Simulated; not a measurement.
# KGe2: what a guessed cell relaxes into, part 2 of 3

Where does this trial cell of KGe2 go when cell and atoms are let free?

DFT PBE+D3(BJ), scalar-relativistic, plane waves, PAW.

## 3. Full relaxation

input.yaml reads:

```yaml
crystal:
  lattice:
    - [4.51570857, 0.0, 0.0]
    - [0.0, 4.51570857, 0.0]
    - [0.0, 0.0, 6.18020437]
  atoms:
    - { symbol: K, position: [0.0, 0.0, 0.0] }
    - { symbol: Ge, position: [0.5, 0.5, 0.23787275] }
    - { symbol: Ge, position: [0.5, 0.5, 0.76212725] }
basis:
  ecutwfc: 420
kpoints:
  mp_grid: { grid: [10, 10, 8] }
hamiltonian:
  xc: pbe
  dispersion: d3bj
scf:
  occupations: { method: gaussian, width: 0.1 }
output:
  forces: true
  stress: true
  eigenvalues: true
  write_density: true
  write_potential: true
  elf: true
  volumetric_format: npy
relax:
  adjacent_minimum: "off"
  f_tol: 0.01
  max_steps: 80
  cell: { stress_tol: 0.05 }
```

Command:

```console
$ dft run input.yaml --threads 1 --pin off --max-ram 2048MiB --backend cpu --events-out ev --progress --plain --runs-dir out
```

Standard output:

```text
Warning: RAYON_NUM_THREADS=1 ignored (pool sized by the plan → 1); use --threads N
Engine: dft, x86_64-unknown-linux-gnu
Pseudopotentials: kind: paw
Pseudopotential: K, paw, valence charge 9, recommended cutoff 420 eV (normal), K.paw
Pseudopotential: Ge, paw, valence charge 14, recommended cutoff 420 eV (normal), Ge.paw
Functional definition: PBE
  parameter kappa = 0.804
  parameter beta = 0.06672455060314922
  exchange = pbe_x(kappa = kappa, mu = beta*pi^2/3)
  correlation = pbe_c(beta = beta)
Crystal: 3 atoms, lattice volume = 126.024 Å³
Basis set: ecut = 420 eV, 2469 PW (Γ), exchange–correlation on 64×64×90 points (8 copies of the dense FFT grid, shifted against one another)
Bands: 23, of which v1, the nominal top of the filled ones, is band 19 counted from 1 (18 counted from 0)
Symmetry: 16 space group operations
Space group: P4/mmm (ITA 123), of the structure as read, at distance tolerance 5.0e-5 Å
k-points: 105 of 800
Non-local potential: K, projectors of the file, l = 0: 3, l = 1: 2, l = 2: 2
Non-local potential: Ge, projectors of the file, l = 0: 2, l = 1: 2, l = 2: 3, l = 3: 1
PAW form: soft (Blöchl's): semilocal exchange-correlation on the pseudo side does not see the compensation charge
PAW one-centre angular grid: K, 110 points (default); XC on 64 Gauss nodes
PAW one-centre angular grid: Ge, 590 points (default); XC on 64 Gauss nodes
Initial density: superposition of atomic densities (neutral atoms: chi_scale 0, normalization atom), corrected by the library's trained network
Initial wavefunctions: pseudopotential atomic-orbital guess
Functional: x = pbe(κ = 0.804, μ = 0.2195149727645171), c = pbe(β = 0.06672455060314922)
SCF iter   1: F=—  HF=-10125.858494 eV  |F-HF|=—  |Δ(HF+E_count)|=         —  Δρ=1.84e-3  dr2=1.61e-2  ethr=1.77e-3  ⟨swp⟩=6.3  Hψ=10746  notcnv=0
preconditioner: auto → LDOS  [metal: Δε(μ)=0.016 eV  Ē_g=6.057 eV  σ=0.100 eV  W_gap=0.09  n_scr=28 (ndim 8)  ℏωp=9.9 eV  f_vac=0.137  D(μ)=4.24/eV (n_scr^D=36)  β→1.0]
SCF iter   2: F=—  HF=-10125.855306 eV  |F-HF|=—  |Δ(HF+E_count)|=   3.19e-3  Δρ=1.33e-3  dr2=2.13e-3  ethr=4.36e-5  ⟨swp⟩=2.0  Hψ=5374  notcnv=0  defer=1
SCF iter   3: F=—  HF=-10125.855184 eV  |F-HF|=—  |Δ(HF+E_count)|=   1.22e-4  Δρ=5.33e-4  dr2=7.67e-4  ethr=5.77e-6  ⟨swp⟩=2.0  Hψ=4251  notcnv=0  defer=1
SCF iter   4: F=—  HF=-10125.854959 eV  |F-HF|=—  |Δ(HF+E_count)|=   2.25e-4  Δρ=2.52e-4  dr2=3.26e-4  ethr=2.07e-6  ⟨swp⟩=2.0  Hψ=4147  notcnv=0  defer=1
SCF iter   5: F=—  HF=-10125.854890 eV  |F-HF|=—  |Δ(HF+E_count)|=   6.91e-5  Δρ=8.50e-5  dr2=2.44e-5  ethr=8.80e-7  ⟨swp⟩=2.0  Hψ=2717  notcnv=0  defer=1
SCF iter   6: F=—  HF=-10125.854939 eV  |F-HF|=—  |Δ(HF+E_count)|=   4.87e-5  Δρ=1.67e-5  dr2=6.48e-7  ethr=6.58e-8  ⟨swp⟩=2.0  Hψ=4254  notcnv=0  defer=1
SCF iter   7: F=-10125.854939 eV  HF=-10125.854939 eV  |F-HF|=1.19e-8  |Δ(HF+E_count)|=   4.28e-7  Δρ=4.92e-6  dr2=3.03e-8  ethr=2.70e-10  ⟨swp⟩=10.2  Hψ=17611  notcnv=0
SCF 1 converged in 7 iterations: F = -10125.854939 eV  dr2 = 3.03e-8
relax step   1: F+E_penalty+E_count = -10125.85493903 eV  Δ(F+E_penalty+E_count) = +0.000e0 eV  max|allowed force component| = 1.888e-1 eV/Å  Δτ_max = 0.0000 Å  P = -3.199 GPa  Ω = 126.024 Å³  (7 SCF iters, dr2 threshold 1.00e-7 eV, accepted)
Crystal: 3 atoms, lattice volume = 120.006 Å³
Basis set: ecut = 420 eV, 2347 PW (Γ), exchange–correlation on 64×64×90 points (8 copies of the dense FFT grid, shifted against one another)
Initial density: handed on by an earlier stage of this run
Initial wavefunctions: those handed on with the density
iter 1 solved again at ethr=3.17e-5 eV; its pass at ethr=3.10e-3 eV (dr2=1.17e-2 eV) is discarded
SCF iter   1: F=—  HF=-10126.243143 eV  |F-HF|=—  |Δ(HF+E_count)|=         —  Δρ=2.06e-3  dr2=1.13e-2  ethr=3.17e-5  ⟨swp⟩=2.1  Hψ=13982  notcnv=0
preconditioner: auto → LDOS  [metal: Δε(μ)=0.003 eV  Ē_g=6.257 eV  σ=0.100 eV  W_gap=0.02  n_scr=28 (ndim 8)  ℏωp=10.2 eV  f_vac=0.116  D(μ)=3.21/eV (n_scr^D=20)  β→1.0]
SCF iter   2: F=—  HF=-10126.241326 eV  |F-HF|=—  |Δ(HF+E_count)|=   1.82e-3  Δρ=1.11e-3  dr2=2.01e-3  ethr=3.06e-5  ⟨swp⟩=2.5  Hψ=4525  notcnv=0
SCF iter   3: F=—  HF=-10126.240969 eV  |F-HF|=—  |Δ(HF+E_count)|=   3.58e-4  Δρ=2.98e-4  dr2=3.39e-4  ethr=5.42e-6  ⟨swp⟩=2.0  Hψ=4264  notcnv=0
SCF iter   4: F=—  HF=-10126.240923 eV  |F-HF|=—  |Δ(HF+E_count)|=   4.59e-5  Δρ=1.34e-4  dr2=5.52e-5  ethr=9.17e-7  ⟨swp⟩=2.0  Hψ=4254  notcnv=0
SCF iter   5: F=—  HF=-10126.240975 eV  |F-HF|=—  |Δ(HF+E_count)|=   5.18e-5  Δρ=5.70e-5  dr2=3.94e-6  ethr=1.49e-7  ⟨swp⟩=2.0  Hψ=4263  notcnv=0
SCF iter   6: F=—  HF=-10126.240974 eV  |F-HF|=—  |Δ(HF+E_count)|=   7.59e-7  Δρ=1.27e-5  dr2=3.68e-7  ethr=1.06e-8  ⟨swp⟩=2.0  Hψ=4254  notcnv=0
SCF iter   7: F=-10126.240974 eV  HF=-10126.240974 eV  |F-HF|=4.87e-9  |Δ(HF+E_count)|=   1.98e-7  Δρ=3.96e-6  dr2=2.77e-8  ethr=8.11e-10  ⟨swp⟩=9.3  Hψ=16061  notcnv=0
SCF 2 converged in 7 iterations: F = -10126.240974 eV  dr2 = 2.77e-8
relax step   2: F+E_penalty+E_count = -10126.24097400 eV  Δ(F+E_penalty+E_count) = -3.860e-1 eV  max|allowed force component| = 1.579e-1 eV/Å  Δτ_max = 0.0020 Å  P = -3.290 GPa  Ω = 120.006 Å³  energy of the carried Pulay correction = +3.462e-4 eV  (7 SCF iters, dr2 threshold 3.00e-7 eV, accepted)
Crystal: 3 atoms, lattice volume = 114.439 Å³
Basis set: ecut = 420 eV, 2227 PW (Γ), exchange–correlation on 64×64×90 points (8 copies of the dense FFT grid, shifted against one another)
iter 1 solved again at ethr=3.10e-5 eV; its pass at ethr=3.10e-3 eV (dr2=1.15e-2 eV) is discarded
SCF iter   1: F=—  HF=-10126.652357 eV  |F-HF|=—  |Δ(HF+E_count)|=         —  Δρ=1.91e-3  dr2=1.18e-2  ethr=3.10e-5  ⟨swp⟩=1.3  Hψ=14256  notcnv=0
preconditioner: auto → LDOS  [metal: Δε(μ)=0.006 eV  Ē_g=10.450 eV  σ=0.100 eV  W_gap=0.04  n_scr=20 (ndim 8)  ℏωp=13.4 eV  f_vac=0.111  D(μ)=2.89/eV (n_scr^D=18)  β→1.0]
SCF iter   2: F=—  HF=-10126.650059 eV  |F-HF|=—  |Δ(HF+E_count)|=   2.30e-3  Δρ=1.01e-3  dr2=1.70e-3  ethr=3.10e-5  ⟨swp⟩=2.3  Hψ=3421  notcnv=0
SCF iter   3: F=—  HF=-10126.650209 eV  |F-HF|=—  |Δ(HF+E_count)|=   1.50e-4  Δρ=5.05e-4  dr2=7.86e-4  ethr=4.58e-6  ⟨swp⟩=2.0  Hψ=4264  notcnv=0
SCF iter   4: F=—  HF=-10126.650065 eV  |F-HF|=—  |Δ(HF+E_count)|=   1.44e-4  Δρ=1.36e-4  dr2=6.37e-5  ethr=2.13e-6  ⟨swp⟩=2.1  Hψ=4259  notcnv=0
SCF iter   5: F=—  HF=-10126.650123 eV  |F-HF|=—  |Δ(HF+E_count)|=   5.89e-5  Δρ=8.10e-5  dr2=5.25e-6  ethr=1.72e-7  ⟨swp⟩=2.0  Hψ=4265  notcnv=0
SCF iter   6: F=—  HF=-10126.650119 eV  |F-HF|=—  |Δ(HF+E_count)|=   4.39e-6  Δρ=1.98e-5  dr2=5.82e-7  ethr=1.42e-8  ⟨swp⟩=2.0  Hψ=4254  notcnv=0
SCF iter   7: F=-10126.650119 eV  HF=-10126.650119 eV  |F-HF|=2.34e-8  |Δ(HF+E_count)|=   3.75e-7  Δρ=6.11e-6  dr2=4.65e-8  ethr=8.11e-10  ⟨swp⟩=9.7  Hψ=17694  notcnv=0
SCF 3 converged in 7 iterations: F = -10126.650119 eV  dr2 = 4.65e-8
relax step   3: F+E_penalty+E_count = -10126.65011948 eV  Δ(F+E_penalty+E_count) = -4.091e-1 eV  max|allowed force component| = 5.543e-2 eV/Å  Δτ_max = 0.0082 Å  P = -2.613 GPa  Ω = 114.439 Å³  energy of the carried Pulay correction = +6.819e-4 eV  (7 SCF iters, dr2 threshold 3.00e-7 eV, accepted)
[... from here on, the SCF cycles and remarks between the steps are left out ...]
relax step   4: F+E_penalty+E_count = -10127.00440747 eV  Δ(F+E_penalty+E_count) = -3.543e-1 eV  max|allowed force component| = 1.834e-1 eV/Å  Δτ_max = 0.0021 Å  P = -1.283 GPa  Ω = 109.619 Å³  energy of the carried Pulay correction = +9.854e-4 eV  (7 SCF iters, dr2 threshold 3.00e-7 eV, accepted)
relax step   5: F+E_penalty+E_count = -10127.24734405 eV  Δ(F+E_penalty+E_count) = -2.429e-1 eV  max|allowed force component| = 1.205e-1 eV/Å  Δτ_max = 0.0688 Å  P = -0.475 GPa  Ω = 105.352 Å³  energy of the carried Pulay correction = +1.265e-3 eV  (6 SCF iters, dr2 threshold 3.00e-7 eV, accepted)
relax step   6: F+E_penalty+E_count = -10127.35915352 eV  Δ(F+E_penalty+E_count) = -1.118e-1 eV  max|allowed force component| = 8.701e-1 eV/Å  Δτ_max = 0.0610 Å  P = +0.856 GPa  Ω = 101.799 Å³  energy of the carried Pulay correction = +1.505e-3 eV  (6 SCF iters, dr2 threshold 3.00e-7 eV, accepted)
relax step   7: F+E_penalty+E_count = -10127.40838148 eV  Δ(F+E_penalty+E_count) = -4.923e-2 eV  max|allowed force component| = 1.273e-2 eV/Å  Δτ_max = 0.0540 Å  P = +0.396 GPa  Ω = 105.215 Å³  energy of the carried Pulay correction = +1.274e-3 eV  (6 SCF iters, dr2 threshold 3.00e-7 eV, accepted)
relax step   8: F+E_penalty+E_count = -10127.41124336 eV  Δ(F+E_penalty+E_count) = -2.862e-3 eV  max|allowed force component| = 7.536e-3 eV/Å  Δτ_max = 0.0024 Å  P = +0.134 GPa  Ω = 106.840 Å³  energy of the carried Pulay correction = +1.166e-3 eV  (4 SCF iters, dr2 threshold 3.00e-7 eV, accepted)
relax step   9: F+E_penalty+E_count = -10127.41179321 eV  Δ(F+E_penalty+E_count) = -5.499e-4 eV  max|allowed force component| = 1.422e-3 eV/Å  Δτ_max = 0.0004 Å  P = +0.043 GPa  Ω = 108.124 Å³  energy of the carried Pulay correction = +1.082e-3 eV  (5 SCF iters, dr2 threshold 9.17e-8 eV, accepted)
relax step  10: F+E_penalty+E_count = -10127.41185077 eV  Δ(F+E_penalty+E_count) = -5.756e-5 eV  max|allowed force component| = 2.282e-3 eV/Å  Δτ_max = 0.0001 Å  P = -0.029 GPa  Ω = 108.082 Å³  energy of the carried Pulay correction = +1.085e-3 eV  (5 SCF iters, dr2 threshold 8.48e-8 eV, accepted)
relax step  11: F+E_penalty+E_count = -10127.41187249 eV  Δ(F+E_penalty+E_count) = -2.172e-5 eV  max|allowed force component| = 3.084e-4 eV/Å  Δτ_max = 0.0001 Å  P = +0.001 GPa  Ω = 108.055 Å³  energy of the carried Pulay correction = +1.087e-3 eV  (3 SCF iters, dr2 threshold 2.61e-8 eV, accepted)
Basis set: ecut = 420 eV, 2091 PW (Γ), exchange–correlation on 72×72×64 points (8 copies of the dense FFT grid, shifted against one another)
Initial wavefunctions: pseudopotential atomic-orbital guess (no wavefunctions were taken with the density)
iter 1 solved again at ethr=4.20e-7 eV; its pass at ethr=3.10e-3 eV (dr2=1.55e-4 eV) is discarded
SCF iter   1: F=—  HF=-10127.357430 eV  |F-HF|=—  |Δ(HF+E_count)|=         —  Δρ=1.32e-3  dr2=1.27e-4  ethr=4.20e-7  ⟨swp⟩=2.5  Hψ=16647  notcnv=0
preconditioner: auto → LDOS  [metal: Δε(μ)=0.018 eV  Ē_g=11.220 eV  σ=0.100 eV  W_gap=0.10  n_scr=18 (ndim 8)  ℏωp=13.8 eV  f_vac=0.118  D(μ)=1.35/eV (n_scr^D=6)  β→1.0]
SCF iter   2: F=—  HF=-10127.412185 eV  |F-HF|=—  |Δ(HF+E_count)|=   5.48e-2  Δρ=1.67e-4  dr2=7.86e-5  ethr=3.42e-7  ⟨swp⟩=2.6  Hψ=4795  notcnv=0
SCF iter   3: F=—  HF=-10127.411780 eV  |F-HF|=—  |Δ(HF+E_count)|=   4.05e-4  Δρ=1.10e-4  dr2=1.03e-5  ethr=2.12e-7  ⟨swp⟩=2.0  Hψ=4263  notcnv=0
SCF iter   4: F=—  HF=-10127.412131 eV  |F-HF|=—  |Δ(HF+E_count)|=   3.51e-4  Δρ=4.82e-5  dr2=4.13e-6  ethr=2.77e-8  ⟨swp⟩=2.0  Hψ=4262  notcnv=0
SCF iter   5: F=—  HF=-10127.412165 eV  |F-HF|=—  |Δ(HF+E_count)|=   3.38e-5  Δρ=1.34e-5  dr2=2.97e-7  ethr=1.12e-8  ⟨swp⟩=2.0  Hψ=4266  notcnv=0
SCF iter   6: F=—  HF=-10127.412166 eV  |F-HF|=—  |Δ(HF+E_count)|=   7.58e-7  Δρ=3.68e-6  dr2=2.55e-8  ethr=8.03e-10  ⟨swp⟩=2.0  Hψ=4284  notcnv=0
SCF iter   7: F=—  HF=-10127.412166 eV  |F-HF|=—  |Δ(HF+E_count)|=  2.55e-10  Δρ=7.29e-7  dr2=1.10e-9  ethr=6.90e-11  ⟨swp⟩=2.0  Hψ=4264  notcnv=0
SCF iter   8: F=—  HF=-10127.412166 eV  |F-HF|=—  |Δ(HF+E_count)|=  4.66e-10  Δρ=1.94e-7  dr2=4.45e-11  ethr=2.96e-12  ⟨swp⟩=2.0  Hψ=2933  notcnv=0
SCF iter   9: F=-10127.412166 eV  HF=-10127.412166 eV  |F-HF|=1.82e-12  |Δ(HF+E_count)|=  1.60e-10  Δρ=3.54e-8  dr2=2.80e-12  ethr=1.00e-12  ⟨swp⟩=6.0  Hψ=9780  notcnv=0
SCF 12 converged in 9 iterations: F = -10127.412166 eV  dr2 = 2.80e-12
relax step  12: F+E_penalty+E_count = -10127.41216570 eV  Δ(F+E_penalty+E_count) = -2.932e-4 eV  max|allowed force component| = 2.602e-4 eV/Å  Δτ_max = 0.0000 Å  P = +0.020 GPa  Ω = 108.055 Å³  stress off target by 3.42e-2 GPa  SCF on the basis re-selected at this cell (its energy is not comparable with the rows above)  (9 SCF iters)
basis re-selected at this cell: Δ(F+E_penalty+E_count) = -2.932e-4 eV, ΔP = +0.019 GPa vs the last step (what re-selecting the basis moved, of the pressure what is left beyond the Pulay correction that the steps carried, after the strain that the cell walked since its last selection, with what the two solves' SCF thresholds leave and, on support functions, any second-order correction that the steps lacked; it is no measure of the basis error at this ecutwfc). The dense FFT grid was sized anew with the basis: this SCF ran on 36×36×32 points, the steps before it on 32×32×45, so part of this shift can come from that change (see relax.cell in the input reference). This SCF's stress stands 3.42e-2 GPa from its target on what of the cell is left free (relax.cell.stress_tol is 5.00e-2 GPa) and its largest allowed force component is 2.60e-4 eV/Å (relax.f_tol is 1.00e-2 eV/Å): within both
SCF converged after 9 iterations
Free energy (F): -10127.412166 eV
Harris-Foulkes:  -10127.412166 eV  (|F-HF|=1.82e-12)
Internal energy: -10127.405450 eV  (E = F + TS)
E sigma→0 (E₀):  -10127.408808 eV
Entropy (-TS):   -0.006716 eV (-2.239 meV/atom)
Fermi energy:    4.076043 eV
--- Per-component energies (eV) ---
  E_band       = -525.150791
  E_kinetic    = 473.911735
  E_local      = -6598.678852  (includes V_loc(G=0)·N_el)
  E_nonlocal   = 845.312801
  E_hartree    = 2845.971866
  E_xc         = -284.616709
  E_vxc        = -291.563097  (∫ρ·V_xc dr)
  E_paw        = -4816.747241  (= ΣΔE_a)
  E_vpaw       = -646.077679  (= ΣTr[D̂ρ^β])
  E_aug_tail   = 0.000650  (compensation charges beyond the density's cutoff)
  E_ewald      = -2591.987524
  E_disp       = -0.572174  (pairwise vdW)
  E_smearing   = -0.006716  (= −TS)
  E_closure    = -0.000000  (closes the sum)
  Σ components = -10127.412166   (vs F -10127.412166, Δ=0.00e0)
--- Forces (eV/Å), atoms counted from 1 ---
  atom   1  K      0.00000000     0.00000000     0.00000000
  atom   2  Ge     0.00000000     0.00000000     0.00026024
  atom   3  Ge     0.00000000     0.00000000    -0.00026024
  max |Σ_I F_I| component: 0.00e0 eV/Å
--- Stress (GPa, compression-positive) ---
        0.034243       0.000000       0.000000
        0.000000       0.034243       0.000000
        0.000000       0.000000      -0.007040
  P = ⅓ Tr σ = 0.0205 GPa (0.205 kbar)
--- Band table (eV; the first three rows and the last of 105) ---
  k-point 0: bands = ["-26.5903", "-20.8226", "-20.5457", "-20.5457", "-20.3828", "-20.3801", "-20.3501", "-20.3474", "-20.2872", "-20.2872", "-20.1690", "-10.1198", "-10.0654", "-10.0654", "-6.3827", "0.3611", "0.5877", "2.8133", "2.8133", "5.7381", "6.9322", "7.8129", "7.8129"]
  k-point 1: bands = ["-26.5901", "-20.7978", "-20.5361", "-20.5361", "-20.3815", "-20.3789", "-20.3513", "-20.3486", "-20.2973", "-20.2973", "-20.1939", "-10.1257", "-10.0648", "-10.0648", "-6.2793", "-1.1607", "2.3267", "2.9201", "2.9201", "5.8642", "7.0173", "7.3314", "7.3314"]
  k-point 2: bands = ["-26.5896", "-20.7272", "-20.5087", "-20.5087", "-20.3780", "-20.3753", "-20.3548", "-20.3522", "-20.3258", "-20.3258", "-20.2647", "-10.1400", "-10.0634", "-10.0634", "-5.9685", "-2.5655", "3.2384", "3.2384", "4.3734", "6.2294", "6.3626", "6.3626", "7.2597"]
  k-point 104: bands = ["-26.5868", "-20.5053", "-20.4865", "-20.4228", "-20.4228", "-20.4135", "-20.4135", "-20.3672", "-20.3659", "-20.3637", "-20.3624", "-10.1465", "-10.0933", "-10.0933", "-4.6133", "-4.4110", "3.2807", "3.2807", "3.4515", "3.4515", "8.0959", "8.9868", "9.2699"]
--- Relaxed structure (11 steps of the walk, 11 accepted, 1 SCFs on fresh bases) ---
  F+E_penalty+E_count = -10127.41216570 eV   max|allowed force component| = 2.602e-4 eV/Å   (the final SCF, on the basis selected at the relaxed cell)
  cell:  # Å, volume = 108.0550 Å³
    - [4.801825975662243, 2.4881556760040872e-33, 0.0]
    - [1.7942909123253876e-33, 4.801825975662243, 0.0]
    - [0.0, 0.0, 4.686319094729641]
  atoms:
    - { symbol: K, position: [2.2386855263938496e-36, 8.763846440534066e-37, 9.356343642385659e-20] }
    - { symbol: Ge, position: [0.49999999999999994, 0.49999999999999994, 0.24900646788120087] }
    - { symbol: Ge, position: [0.49999999999999994, 0.49999999999999994, 0.7509935321187992] }
```

It took 3.1 min on 1 thread of Intel Xeon Platinum 8375C at 2.90GHz (Ice Lake), shared host; peak memory 0.61 GiB.

The steps of the relaxation:

```
step  E - E(step 1) (eV/cell)  largest force component (eV/Å)  pressure (GPa)  volume (Å³)
   1                   0.0000                          0.1888           -3.20       126.02
   2                  -0.3860                          0.1580           -3.29       120.01
   3                  -0.7952                          0.0554           -2.61       114.44
   4                  -1.1495                          0.1834           -1.28       109.62
   5                  -1.3924                          0.1205           -0.48       105.35
   6                  -1.5042                          0.8701            0.86       101.80
   7                  -1.5534                          0.0127            0.40       105.22
   8                  -1.5563                          0.0075            0.13       106.84
   9                  -1.5569                          0.0014            0.04       108.12
  10                  -1.5569                          0.0023           -0.03       108.08
  11                  -1.5569                          0.0003            0.00       108.05
  12                  -1.5572                          0.0003            0.02       108.05
```

Step 1 is the start. Step 12 repeats the geometry before it on a plane-wave basis chosen anew for that cell, so its energy need not be comparable with the rows above.

|  | before | after | change |
| --- | --- | --- | --- |
| a (Å) | 4.516 | 4.802 | +6.3 % |
| b (Å) | 4.516 | 4.802 | +6.3 % |
| c (Å) | 6.180 | 4.686 | -24.2 % |
| volume (Å³/atom) | 42.01 | 36.02 | -14.3 % |
| shortest distance (Å) | 2.940 | 2.334 | -20.6 % |
| space group (0.01 Å) | P4/mmm | P4/mmm | same |

The run keeps the 16 symmetry operations of the start, so it could not have lowered the symmetry.

Density in a lattice plane of the grid's cell (edges 4.80 and 4.69 Å, at 0.500 of the third edge), which holds Ge.

Values in e/Å³, 12 rows by 12 columns:
```
 0.02  0.03  0.06  0.14  0.31  0.60  0.80  0.60  0.31  0.14  0.06  0.03
 0.02  0.03  0.07  0.19  0.55  3.09  9.20  3.09  0.55  0.19  0.07  0.03
 0.05  0.05  0.10  0.23  0.82 11.14 45.53 11.14  0.82  0.23  0.10  0.05
 0.02  0.03  0.07  0.18  0.54  2.94  8.59  2.94  0.54  0.18  0.07  0.03
 0.02  0.02  0.05  0.13  0.30  0.58  0.78  0.58  0.30  0.13  0.05  0.02
 0.02  0.02  0.05  0.11  0.23  0.39  0.45  0.39  0.23  0.11  0.05  0.02
 0.02  0.02  0.05  0.13  0.30  0.58  0.78  0.58  0.30  0.13  0.05  0.02
 0.02  0.03  0.07  0.18  0.54  2.94  8.59  2.94  0.54  0.18  0.07  0.03
 0.05  0.05  0.10  0.23  0.82 11.14 45.53 11.14  0.82  0.23  0.10  0.05
 0.02  0.03  0.07  0.19  0.55  3.09  9.20  3.09  0.55  0.19  0.07  0.03
 0.02  0.03  0.06  0.14  0.31  0.60  0.80  0.60  0.31  0.14  0.06  0.03
 0.02  0.03  0.06  0.12  0.25  0.40  0.45  0.40  0.25  0.12  0.06  0.03
```
Columns run along the first of these edges and rows up along the second, over one cell in 12 and 12 even steps from the bottom left corner. Atoms in the plane (fractional): Ge at (0.50, 0.25), Ge at (0.50, 0.75).

ELF in the same plane.

Ten even steps from ' ' (0.02) to '@' (0.64):
```
    ..--++##%%%%%%####******####%%%%%%##++--..  
    ::==**%%@@%%##**++++==++++**##%%@@%%**==::  
    ::++##@@@@%%**++--::..::--++**%%@@@@##++::  
    ::++%%@@@@##**==..      ..==**##@@@@%%++::  
    ::++%%@@@@##**--    ..    --**##@@@@%%++::  
    ::++%%@@@@##**==..      ..==**##@@@@%%++::  
    ::==##%%@@%%**++--::..::--++**%%@@%%##==::  
    ..--++##%%%%##****++++++****##%%%%##++--..  
    ..::==**##%%%%##############%%%%##**==::..  
    ..::==++**##%%%%%%%%%%%%%%%%%%##**++==::..  
    ..::==**##%%%%##############%%%%##**==::..  
    ..--++##%%%%##****++++++****##%%%%##++--..  
    ::==##%%@@%%**++--::..::--++**%%@@%%##==::  
    ::++%%@@@@##**==..      ..==**##@@@@%%++::  
    ::++%%@@@@##**--    ..    --**##@@@@%%++::  
    ::++%%@@@@##**==..      ..==**##@@@@%%++::  
    ::++##@@@@%%**++--::..::--++**%%@@@@##++::  
    ::==**%%@@%%##**++++==++++**##%%@@%%**==::  
    ..--++##%%%%%%####******####%%%%%%##++--..  
    ..--++**##%%%%%%%%######%%%%%%%%##**++--..  
```
Columns run along the first of these edges and rows up along the second, over one cell in 24 and 20 even steps from the bottom left corner. Atoms in the plane (fractional): Ge at (0.50, 0.25), Ge at (0.50, 0.75).

Both are smooth fields of the valence electrons: close to the nuclei they are not physical.

Maxima of ELF outside the ion cores: 0.67 beside Ge, off the lines to its neighbours, 1.4 Å from Ge; 0.55 between the atoms, 1.3 Å from Ge.

(Continued in part 3 of 3.)
